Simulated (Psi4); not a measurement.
# InF (SMILES [F][In]): B2PLYP/def2-TZVPD (density fitting, core potential, density fitting for correlation, sweep point 4)

Aim: the energy change on altering one bond length of InF at B2PLYP/def2-TZVPD (density fitting, core potential, density fitting for correlation, sweep point 4), from 2 runs. 

Program for the calculation: Psi4 1.11.

## Step 1: Starting point

The species is InF (2 atoms), meant as a singlet with charge 0. SMILES: `[F][In]`. The shape comes from GFN2-xTB, which is rough for such elements, and wasn't checked as a minimum.

Bond lengths: F1–In2 2.025 Å.

## Step 2: A single-point energy at B2PLYP/def2-TZVPD (density fitting, core potential, density fitting for correlation, sweep point 4)

Contents of fin.in:

```
memory 1.6 GB

molecule system {
  F      0.000000     0.000000     0.000000
  In     0.000000     0.000000     2.025490
  symmetry c1
}

set puream true
set scf_type df
set dft_radial_points 99
set dft_spherical_points 590
set num_frozen_docc 5

energy('b2plyp/def2-TZVPD')
print_variables()
```

On the command line:

```sh
$ psi4 fin.in fin.out -n 1
```

fin.out:

```text
[...]
    !!!  WARNING: ECP capability is in beta. Please check occupations closely.  !!!
[...]
  Running in c1 symmetry.
[...]
  Nuclear repulsion =   49.377924757283438
[...]
  Multiplicity = 1
[...]
  Nalpha       = 15
  Nbeta        = 15
[...]
    Number of basis functions: 96
[...]
   @DF-RKS iter   1:  -289.47325166420660   -1.09301e+00   7.36922e-03 DIIS/ADIIS
[...]
   @DF-RKS iter   8:  -289.65741511646189   -7.61563e-08   8.61381e-07 DIIS
[...]
    Orbital Energies [Eh]
    ---------------------
    Doubly Occupied:
       1A    -25.247998     2A     -4.969536     3A     -3.311872
       4A     -3.311872     5A     -3.303427     6A     -1.220718
       7A     -0.875404     8A     -0.875404     9A     -0.868106
      10A     -0.868106    11A     -0.864554    12A     -0.466055
      13A     -0.414946    14A     -0.414945    15A     -0.312474
[...]
  @DF-RKS Final Energy:  -289.65741511646189
   => Energetics <=
    Nuclear Repulsion Energy =             49.3779247572834379
    One-Electron Energy =                -574.1271346056444145
    Two-Electron Energy =                 248.1776461545289578
    DFT Exchange-Correlation Energy =     -13.0858514226298190
    Empirical Dispersion Energy =           0.0000000000000000
    VV10 Nonlocal Energy =                  0.0000000000000000
    Total Energy =                       -289.6574151164619479
[...]
 Multipole Moments:
 ------------------------------------------------------------------------------------
     Multipole            Electronic (a.u.)      Nuclear  (a.u.)        Total (a.u.)
 ------------------------------------------------------------------------------------
 L = 1.  Multiply by 2.5417464519 to convert [e a0] to [Debye]
 Dipole X            :          0.0000003            0.0000000            0.0000003
 Dipole Y            :          0.0000002            0.0000000            0.0000002
 Dipole Z            :         19.5893333          -18.1564068            1.4329265
 Magnitude           :                                                    1.4329265
[...]
```

Run time: 6 s. Hardware: 1 thread of AMD EPYC 7B13 (Zen 3), shared host; peak memory 0.49 GiB.

## Step 3: The distorted shape

Contents of fin.inp:

```
memory 1600 MB

molecule system {
  0 1
  F      0.000000     0.000000    -1.012710
  In     0.000000     0.000000     2.025490
  symmetry c1
}

set {
  basis def2-TZVPD
  puream true
  scf_type df
  dft_radial_points 99
  dft_spherical_points 590
  num_frozen_docc 5
}

energy_value, wavefunction = energy("b2plyp", return_wfn=True)
```

On the command line:

```sh
$ psi4 fin.inp fin.out -n 1
```

fin.out:

```text
[...]
    !!!  WARNING: ECP capability is in beta. Please check occupations closely.  !!!
[...]
  Running in c1 symmetry.
[...]
  Nuclear repulsion =   32.918995726624317
[...]
  Multiplicity = 1
[...]
  Nalpha       = 15
  Nbeta        = 15
[...]
    Number of basis functions: 96
[...]
   @DF-RKS iter   1:  -289.38096941833106   -1.10016e+00   7.42164e-03 ADIIS/DIIS
[...]
   @DF-RKS iter  10:  -289.57324065547425   -3.25525e-08   8.40336e-07 DIIS
[...]
    Orbital Energies [Eh]
    ---------------------
    Doubly Occupied:
       1A    -25.136311     2A     -5.042310     3A     -3.382372
       4A     -3.382372     5A     -3.378787     6A     -1.081066
       7A     -0.943626     8A     -0.943626     9A     -0.939831
      10A     -0.939831    11A     -0.938379    12A     -0.422522
      13A     -0.292407    14A     -0.292407    15A     -0.288722
[...]
  @DF-RKS Final Energy:  -289.57324065547425
   => Energetics <=
    Nuclear Repulsion Energy =             32.9189957266243169
    One-Electron Energy =                -540.9053691935039296
    Two-Electron Energy =                 231.4645959976105871
    DFT Exchange-Correlation Energy =     -13.0514631862051864
    Empirical Dispersion Energy =           0.0000000000000000
    VV10 Nonlocal Energy =                  0.0000000000000000
    Total Energy =                       -289.5732406554742511
[...]
 Multipole Moments:
 ------------------------------------------------------------------------------------
     Multipole            Electronic (a.u.)      Nuclear  (a.u.)        Total (a.u.)
 ------------------------------------------------------------------------------------
 L = 1.  Multiply by 2.5417464519 to convert [e a0] to [Debye]
 Dipole X            :         -0.0000000            0.0000000           -0.0000000
 Dipole Y            :          0.0000000            0.0000000            0.0000000
 Dipole Z            :         31.3775144          -27.2342965            4.1432179
 Magnitude           :                                                    4.1432179
[...]
```

Run time: 6 s. Hardware: 1 thread of AMD EPYC 7B13 (Zen 3), shared host; peak memory 0.48 GiB.

## Step 4: Results

Level: B2PLYP/def2-TZVPD (density fitting, core potential, density fitting for correlation, sweep point 4), 5 core orbitals frozen.

```
                                                          quantity          value
                                         first shape: total energy  -289.82876 Eh
                    first shape: HOMO energy (SCF part's orbitals)       -8.50 eV
                    first shape: LUMO energy (SCF part's orbitals)       -0.89 eV
                  first shape: HOMO–LUMO gap (SCF part's orbitals)        7.62 eV
                                     distorted shape: total energy  -289.74793 Eh
                distorted shape: HOMO energy (SCF part's orbitals)       -7.86 eV
                distorted shape: LUMO energy (SCF part's orbitals)       -2.14 eV
              distorted shape: HOMO–LUMO gap (SCF part's orbitals)        5.72 eV
energy change with the F1–In2 bond stretched from 2.025 to 3.038 Å       2.200 eV
```

With the F1–In2 bond stretched from 2.025 to 3.038 Å the energy rises by 2.20 eV (51 kcal/mol). The first shape isn't relaxed at this level, so the change isn't measured from a minimum.
